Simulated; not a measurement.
# Sm2C3: the cost of one run

Computed with an electronic-structure code (DFT PBE, scalar-relativistic, plane waves, PAW; 4f electrons in the core of a trivalent norm-conserving potential, unless a step's input says otherwise).

## Step 1: The structure to begin with

It takes space group P6/mmm (No. 191, hexagonal). The conventional cell has a = 3.719 Å, b = 3.719 Å, c = 8.712 Å, α = 90.00°, β = 90.00°, γ = 120.00°. Sm (site symmetry 6mm) has 7 C at 2.66 to 2.78 Å in its first shell of neighbours. C (site symmetry -6m2) has 3 C at 2.15 Å and 6 Sm at 2.66 Å in its first shell of neighbours. C (site symmetry 6/mmm) has 2 Sm at 2.78 Å in its first shell of neighbours.

Coordinates:

```
CELL_PARAMETERS angstrom
3.71892 0.00000 0.00000
-1.85946 3.22068 0.00000
0.00000 0.00000 8.71246
ATOMIC_POSITIONS crystal
Sm 0.00000 0.00000 0.18048
Sm 0.00000 0.00000 0.81952
C 0.33333 0.66667 0.00000
C 0.66667 0.33333 0.00000
C 0.00000 0.00000 0.50000
```

The cell is invented: random cell by space group and Wyckoff sites (P6/mmm, No. 191). Lengths come from tabulated atomic sizes and are only a guess.

## Step 2: The guess as it stands, on a coarse mesh

input.yaml reads:

```yaml
crystal:
  lattice:
    - [3.71891974, 0.0, 0.0]
    - [-1.85945987, 3.22067897, 0.0]
    - [0.0, 0.0, 8.71245916]
  atoms:
    - { symbol: Sm, position: [0.0, 0.0, 0.1804756] }
    - { symbol: Sm, position: [0.0, 0.0, 0.8195244] }
    - { symbol: C, position: [0.33333333, 0.66666667, 0.0] }
    - { symbol: C, position: [0.66666667, 0.33333333, 0.0] }
    - { symbol: C, position: [0.0, 0.0, 0.5] }
basis:
  ecutwfc: 690
kpoints:
  mp_grid: { grid: [6, 6, 2] }
hamiltonian:
  xc: pbe
  pseudopotentials:
    kind: paw
    paw: { Sm: "pseudopotentials/pbe/nc/lanthanide_3plus/Sm.nc.paw" }
scf:
  occupations: { method: gaussian, width: 0.1 }
  lower_state_search: "off"
output:
  forces: true
  stress: true
  eigenvalues: true
```

The run is started by

```
$ dft run input.yaml --threads 1 --pin off --max-ram 2560MiB --backend cpu --events-out ev --progress --plain --runs-dir out
```

Q: Estimate wall time and peak memory on 1 thread of Intel Xeon at 2.50GHz (Skylake/Cascade Lake), shared host.

About 11 s, with a peak of 0.4 GiB.
